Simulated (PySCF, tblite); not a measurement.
# C₈H₁₂Ge: geometry, infrared bands and NMR shifts

Aim: predict the infrared bands and NMR shifts of C₈H₁₂Ge (`C=CC1=C[C]([GeH3])=CCC1`).

Programs: tblite 0.8.0 and PySCF 2.14.0, with density-fitted response routines of our own. Each step states its level of theory. These are calculated values for one molecule in the gas phase, unless marked as measured. Atoms count from 0, in the outputs and in this text.

## Step 1: Starting geometry

21 atoms, charge 0, multiplicity 1; geometry from: force field or distance geometry start.

Bonds of the start (Å): C0–C1 1.32, C1–C2 1.49, C2–C3 1.33, C3–C4 1.47, C4–Ge5 1.92, C4–C6 1.34, C6–C7 1.50, C7–C8 1.54, C8–C2 1.52, C0–H9 1.09, C0–H10 1.09, C1–H11 1.09, C3–H12 1.09, Ge5–H13 1.55, Ge5–H14 1.56, Ge5–H15 1.54, C6–H16 1.08, C7–H17 1.11, C7–H18 1.11, C8–H19 1.11, C8–H20 1.11.

## Step 2: Relaxing the molecule with GFN2-xTB

Job settings and geometry (Å):

```
{"job": {"kind": "relax", "xc": "GFN2-xTB", "basis": "xTB"}, "charge": 0, "multiplicity": 1}
C     -3.217200    -1.180700    -0.499600
C     -1.963000    -1.495400    -0.251400
C     -0.876700    -0.501600    -0.020700
C      0.395700    -0.883200    -0.132200
C      1.505000     0.069000     0.039800
Ge     3.274400    -0.438400    -0.510600
C      1.271000     1.312900     0.470400
C     -0.086900     1.694200     0.981800
C     -1.196900     0.969400     0.191300
H     -3.559100    -0.152200    -0.574200
H     -3.959100    -1.962400    -0.659600
H     -1.703700    -2.555800    -0.218800
H      0.630700    -1.921800    -0.340400
H      3.463800    -1.966100    -0.320100
H      4.318100     0.325500     0.358800
H      3.480500    -0.072900    -1.988400
H      2.079300     2.030600     0.551000
H     -0.164600     1.398700     2.049600
H     -0.228600     2.792600     0.907100
H     -2.144700     1.089500     0.763500
H     -1.326900     1.465100    -0.797700
```

On the command line:

```
$ OMP_NUM_THREADS=1 python probes_run.py task.json out
```

This one command runs all jobs of the session in turn.

Log:

```text
step      E/eV     max force
  0    -682.76194    1.271
  1    -682.83978    0.882
  2    -682.88500    0.509
  3    -682.91680    0.420
  4    -682.92881    0.397
  5    -682.94013    0.229
  6    -682.94633    0.186
  7    -682.95070    0.177
  8    -682.95442    0.178
  9    -682.95697    0.116
 10    -682.95860    0.107
 11    -682.96001    0.105
 12    -682.96158    0.112
 13    -682.96304    0.081
 14    -682.96403    0.077
 15    -682.96470    0.054
 16    -682.96523    0.050
 17    -682.96564    0.046
 18    -682.96595    0.049
 19    -682.96622    0.044
 20    -682.96649    0.034
 21    -682.96678    0.036
 22    -682.96706    0.037
 23    -682.96734    0.048
 24    -682.96770    0.049
 25    -682.96819    0.056
 26    -682.96884    0.066
 27    -682.96957    0.067
 28    -682.97026    0.059
 29    -682.97087    0.057
 30    -682.97147    0.060
 31    -682.97208    0.060
 32    -682.97260    0.044
 33    -682.97300    0.050
 34    -682.97334    0.040
 35    -682.97364    0.042
 36    -682.97388    0.033
 37    -682.97408    0.028
 38    -682.97427    0.034
 39    -682.97452    0.037
 40    -682.97480    0.046
 41    -682.97506    0.039
 42    -682.97527    0.029
 43    -682.97547    0.031
 44    -682.97568    0.028
 45    -682.97588    0.032
 46    -682.97603    0.029
 47    -682.97619    0.030
 48    -682.97639    0.038
 49    -682.97665    0.035
 50    -682.97691    0.039
 51    -682.97714    0.033
 52    -682.97735    0.034
 53    -682.97755    0.039
 54    -682.97771    0.029
 55    -682.97782    0.023
 56    -682.97790    0.021
 57    -682.97799    0.021
 58    -682.97810    0.024
 59    -682.97824    0.030
 60    -682.97840    0.028
 61    -682.97861    0.033
 62    -682.97889    0.044
 63    -682.97920    0.044
 64    -682.97950    0.038
 65    -682.97978    0.040
 66    -682.98010    0.052
 67    -682.98051    0.050
 68    -682.98089    0.041
 69    -682.98110    0.030
 70    -682.98128    0.031
 71    -682.98151    0.033
 72    -682.98176    0.031
 73    -682.98197    0.025
 74    -682.98210    0.026
 75    -682.98220    0.026
 76    -682.98229    0.023
 77    -682.98239    0.018
 78    -682.98243    0.019
 79    -682.98249    0.017
 80    -682.98256    0.018
 81    -682.98264    0.019
 82    -682.98269    0.018
 83    -682.98275    0.016
 84    -682.98283    0.020
 85    -682.98294    0.024
 86    -682.98309    0.024
 87    -682.98324    0.024
 88    -682.98339    0.025
 89    -682.98354    0.025
 90    -682.98370    0.025
 91    -682.98386    0.024
 92    -682.98402    0.026
 93    -682.98423    0.029
 94    -682.98440    0.049
 95    -682.98474    0.046
 96    -682.98503    0.028
 97    -682.98526    0.020
 98    -682.98532    0.018
 99    -682.98539    0.017
100    -682.98544    0.016
101    -682.98551    0.018
102    -682.98559    0.023
103    -682.98566    0.019
104    -682.98571    0.013
105    -682.98574    0.014
106    -682.98578    0.016
107    -682.98583    0.015
108    -682.98588    0.013
109    -682.98591    0.014
110    -682.98594    0.013
111    -682.98597    0.016
112    -682.98602    0.016
113    -682.98607    0.017
114    -682.98610    0.015
115    -682.98614    0.016
116    -682.98619    0.014
117    -682.98622    0.011
118    -682.98625    0.010
119    -682.98628    0.009
```

Along the way: (not every step is listed)

```tsv
step	energy from step 0 (eV)	largest force (eV/Å)
0	0.0000	1.2709
1	-0.0778	0.8824
2	-0.1231	0.5086
3	-0.1549	0.4200
4	-0.1669	0.3966
5	-0.1782	0.2286
6	-0.1844	0.1862
7	-0.1888	0.1769
8	-0.1925	0.1784
18	-0.2040	0.0490
28	-0.2083	0.0585
38	-0.2123	0.0339
48	-0.2145	0.0383
58	-0.2162	0.0244
68	-0.2190	0.0414
78	-0.2205	0.0190
88	-0.2215	0.0246
98	-0.2234	0.0185
108	-0.2239	0.0132
114	-0.2242	0.0154
115	-0.2242	0.0163
116	-0.2242	0.0141
117	-0.2243	0.0112
118	-0.2243	0.0097
119	-0.2243	0.0092
```

Close pairs (by a distance rule), those that changed most:

```tsv
bond	before (Å)	after (Å)	change (Å)
Ge5–H14	1.558	1.494	-0.064
Ge5–H13	1.551	1.497	-0.055
C1–C2	1.490	1.447	-0.043
Ge5–H15	1.536	1.497	-0.040
C4–Ge5	1.921	1.948	+0.027
C3–C4	1.472	1.447	-0.025
C8–H19	1.114	1.090	-0.024
C7–H18	1.110	1.092	-0.018
```

The next job starts from the end point, and lists it.

## Step 3: Infrared spectrum with GFN2-xTB

Job settings and geometry (Å):

```
{"job": {"kind": "ir", "xc": "GFN2-xTB", "basis": "xTB"}, "charge": 0, "multiplicity": 1}
C     -3.243099    -1.150109    -0.452666
C     -1.941235    -1.413495    -0.364436
C     -0.881467    -0.464335    -0.101049
C      0.408906    -0.842703    -0.170692
C      1.498961     0.089041     0.021403
Ge     3.289520    -0.457408    -0.518043
C      1.248767     1.280616     0.577872
C     -0.129030     1.642258     1.039156
C     -1.196059     0.986108     0.163325
H     -3.649914    -0.161369    -0.327085
H     -3.955705    -1.927962    -0.667528
H     -1.604382    -2.432522    -0.514579
H      0.668504    -1.868421    -0.403743
H      3.693126    -1.725232     0.167265
H      4.293798     0.597820    -0.186475
H      3.365543    -0.735830    -1.986537
H      2.046891     1.987259     0.763384
H     -0.242895     1.299421     2.075676
H     -0.262068     2.725885     1.040042
H     -2.167040     1.086361     0.647362
H     -1.250042     1.501559    -0.803123
```

Log:

```text
mode    cm-1     km/mol
  1      66.8      0.06
  2      74.6      0.11
  3     106.4      0.17
  4     122.0      0.03
  5     160.9      0.30
  6     214.9      0.52
  7     250.1      1.26
  8     276.3      7.90
  9     359.9      5.52
 10     420.5      2.78
 11     459.0     29.95
 12     499.5     15.41
 13     512.6     60.63
 14     547.8      8.24
 15     569.8     75.20
 16     661.2      1.63
 17     759.8    151.88
 18     776.2    250.19
 19     789.3    105.29
 20     814.7     44.23
 21     843.9     77.62
 22     847.6     32.26
 23     871.9    116.98
 24     877.8     16.00
 25     934.4      7.31
 26     986.5      1.06
 27    1004.4     12.86
 28    1009.7      0.98
 29    1028.8      1.86
 30    1079.5      8.24
 31    1129.3      5.13
 32    1147.2      3.39
 33    1199.3      3.99
 34    1212.8      1.45
 35    1273.6      1.42
 36    1295.6      6.12
 37    1325.1      0.19
 38    1335.5      0.93
 39    1363.9      3.61
 40    1418.6      2.06
 41    1462.0      1.24
 42    1469.4      2.31
 43    1592.8      9.67
 44    1643.4     12.34
 45    1658.1      8.28
 46    1978.0    212.31
 47    2056.4    474.90
 48    2076.1    449.67
 49    2902.6     17.76
 50    2920.5     59.12
 51    2977.8     39.56
 52    3001.6     31.98
 53    3030.1     25.49
 54    3042.1     53.17
 55    3042.7     40.55
 56    3109.5     17.12
 57    3130.6     48.72
```

Hardware: 1 thread of Arm Neoverse V2, shared host.

Which atoms move in the most intense modes:

```tsv
cm⁻¹	km/mol	atoms
760	151.9	H16 14 %, C4 11 %, H14 11 %
776	250.2	H16 36 %, H14 16 %, H13 14 %, H15 12 %
789	105.3	H16 16 %
844	77.6	H14 41 %, H15 18 %, H13 17 %
872	117.0	H15 46 %, H13 44 %
1978	212.3	H13 36 %, H15 35 %, H14 28 %
2056	474.9	H15 50 %, H13 48 %
2076	449.7	H14 70 %, H13 15 %, H15 14 %
```

## Step 4: Nuclear shieldings: PBE0/pcSseg-1

Settings changed since step 3:

```diff
@@ -1,2 +1,2 @@
-{"job": {"kind": "ir", "xc": "GFN2-xTB", "basis": "xTB"}, "charge": 0, "multiplicity": 1}
+{"job": {"kind": "nmr", "xc": "PBE0", "basis": "pcSseg-1"}, "charge": 0, "multiplicity": 1}
 C     -3.243099    -1.150109    -0.452666
```

Level: GIAO PBE0/pcSseg-1 NMR shielding, non-relativistic, gas phase.

Log:

```text
coarse grid: 78520 points
cycle   1  E = -2388.0362266993  dE =  5.930e-01  |g| = 9.147e-01  |ddm| = 4.487e+00
cycle   2  E = -2388.0167847838  dE =  1.944e-02  |g| = 9.186e-01  |ddm| = 1.167e+00
cycle   3  E = -2388.1148691497  dE = -9.808e-02  |g| = 1.007e-01  |ddm| = 7.255e-01
cycle   4  E = -2388.1160684851  dE = -1.199e-03  |g| = 5.541e-02  |ddm| = 1.533e-01
cycle   5  E = -2388.1168838092  dE = -8.153e-04  |g| = 1.387e-02  |ddm| = 7.007e-02
cycle   6  E = -2388.1169330831  dE = -4.927e-05  |g| = 4.026e-03  |ddm| = 1.690e-02
cycle   7  E = -2388.1169368710  dE = -3.788e-06  |g| = 7.570e-04  |ddm| = 4.364e-03
final grid: 167168 points
cycle   8  E = -2388.1168752976  dE =  9.673e-08  |g| = 1.145e-03  |ddm| = 3.435e-03
cycle   9  E = -2388.1168746731  dE =  6.246e-07  |g| = 1.938e-03  |ddm| = 2.852e-03
cycle  10  E = -2388.1168756253  dE = -9.522e-07  |g| = 1.470e-04  |ddm| = 1.794e-03
cycle  11  E = -2388.1168756297  dE = -4.423e-09  |g| = 2.747e-05  |ddm| = 1.589e-04
cycle  12  E = -2388.1168756299  dE = -1.392e-10  |g| = 1.175e-05  |ddm| = 3.630e-05
converged SCF energy = -2388.1168756299

GIAO shielding tensors (ppm)
atom      isotropic    diamagn.    paramagn.     s11        s22        s33       span
  0 C       68.032     254.599    -186.567    -39.798     70.695    173.199    212.997
  1 C       40.452     250.027    -209.575    -71.462     48.187    144.632    216.094
  2 C       45.611     261.640    -216.029    -47.090     24.551    159.373    206.463
  3 C       51.273     252.858    -201.585    -47.957     59.635    142.141    190.098
  4 C       50.568     261.130    -210.562    -55.541     39.319    167.926    223.467
  5 Ge    1561.192    2752.840   -1191.649   1444.314   1547.207   1692.053    247.739
  6 C       39.983     254.454    -214.470    -69.203     41.528    147.625    216.828
  7 C      158.902     248.496     -89.595    144.469    163.242    168.994     24.524
  8 C      162.851     247.151     -84.300    152.976    165.229    170.347     17.372
  9 H       26.136      32.594      -6.458     23.075     24.425     30.909      7.834
 10 H       26.243      27.386      -1.142     24.085     25.154     29.492      5.406
 11 H       25.050      31.778      -6.728     22.949     23.330     28.872      5.923
 12 H       25.523      35.328      -9.806     22.333     23.650     30.585      8.252
 13 H       27.832      28.166      -0.335     21.284     22.980     39.231     17.948
 14 H       28.060      28.108      -0.048     21.375     23.526     39.278     17.903
 15 H       27.813      28.100      -0.287     21.409     22.901     39.128     17.718
 16 H       25.211      32.562      -7.351     21.915     24.113     29.605      7.690
 17 H       29.371      30.530      -1.159     24.935     27.822     35.355     10.420
 18 H       29.418      30.033      -0.615     24.879     28.262     35.113     10.234
 19 H       29.380      32.680      -3.300     24.049     29.088     35.003     10.954
 20 H       29.480      31.469      -1.990     25.644     27.629     35.166      9.522
```

Wall time 69 s (1 thread of Arm Neoverse V2, shared host); peak memory 1 GiB.

The references, computed at this level on geometries of the same kind, shield at (ppm): 1H TMS 31.72, 13C TMS 186.9, 73Ge GeMe4 1331. Their shielding less the atom's gives the shift. The references are single molecules in the gas phase. Atoms listed in one row are averaged.

```tsv
atoms	environment	σ (ppm)	δ (ppm)
C6	alkene CH	40.0	146.9
C1	alkene CH	40.5	146.5
C2	fully substituted alkene carbon	45.6	141.3
C4	fully substituted alkene carbon	50.6	136.4
C3	alkene CH	51.3	135.7
C0	terminal =CH2 carbon	68.0	118.9
C7	allylic sp3 CH2	158.9	28.0
C8	allylic sp3 CH2	162.9	24.1
H11	hydrogen on an alkene CH	25.05	6.67
H16	hydrogen on an alkene CH	25.21	6.51
H12	hydrogen on an alkene CH	25.52	6.19
H9	hydrogen on a terminal =CH2 carbon	26.14	5.58
H10	hydrogen on a terminal =CH2 carbon	26.24	5.47
H13, H14, H15	hydrogen on a germanium bonded to C	27.90	3.82
H17, H18	hydrogen on an allylic sp3 CH2	29.39	2.32
H19, H20	hydrogen on an allylic sp3 CH2	29.43	2.29
Ge5	germanium bonded to C, 3 H	1561	-230
```

Charges from the same density, by scheme (e):

```tsv
atoms	Mulliken	IAO	Hirshfeld	ESP fit
C0	-0.13	-0.33	-0.10	-0.34
C1	-0.14	-0.14	-0.05	-0.29
C2	-0.27	0.01	0.01	0.22
C3	0.02	-0.16	-0.06	-0.31
C4	-0.45	-0.25	-0.10	-0.05
Ge5	0.39	0.48	0.29	0.16
C6	-0.12	-0.13	-0.04	-0.10
C7	-0.14	-0.26	-0.07	-0.15
C8	-0.11	-0.26	-0.07	-0.09
```

Mayer bond orders: C0–C1 1.90, C1–C2 1.14, C2–C3 1.69, C3–C4 1.08, C4–Ge5 0.86, C4–C6 1.77, C6–C7 1.05, C7–C8 1.05, C8–C2 1.04.

Ring of atoms C2, C3, C4, C6, C7, C8: NICS(0) 2.4, NICS(1) -1.3, NICS(1)zz 3.9 ppm (means of both faces).

## Step 5: Outcome

| quantity | value |
| --- | --- |
| strongest single infrared mode (GFN2-xTB) | 2056 cm⁻¹, 475 km/mol |
| zero-point energy (GFN2-xTB) | 102.5 kcal/mol |
| 13C shifts against TMS (PBE0/pcSseg-1) | 146.9, 146.5, 141.3, 136.4, 135.7, 118.9, 28.0, 24.1 ppm |
| 1H shifts against TMS (PBE0/pcSseg-1, means over atoms taken as alike) | 6.67, 6.51, 6.19, 5.58, 5.47, 3.82, 2.32, 2.29 ppm |
| 73Ge shifts against GeMe4 (PBE0/pcSseg-1) | -230 ppm |

What this shows: The optimisation took 119 steps and gained 0.224 eV; among the close pairs (by a distance rule), Ge5–H14 changed most, from 1.558 to 1.494 Å. All 57 modes are real, so the xTB geometry is a minimum. The strongest single mode, at 2056 cm⁻¹, moves mainly H15 and H13. Unscaled tight-binding wavenumbers are off by several per cent, some by more. Its intensities can rank the bands wrongly. At PBE0/pcSseg-1: The widest tensor belongs to Ge5: span 248 ppm, with a paramagnetic part of -1192 ppm. Spin-orbit coupling is left out, which matters for shieldings and couplings at and beside the heavy atoms.
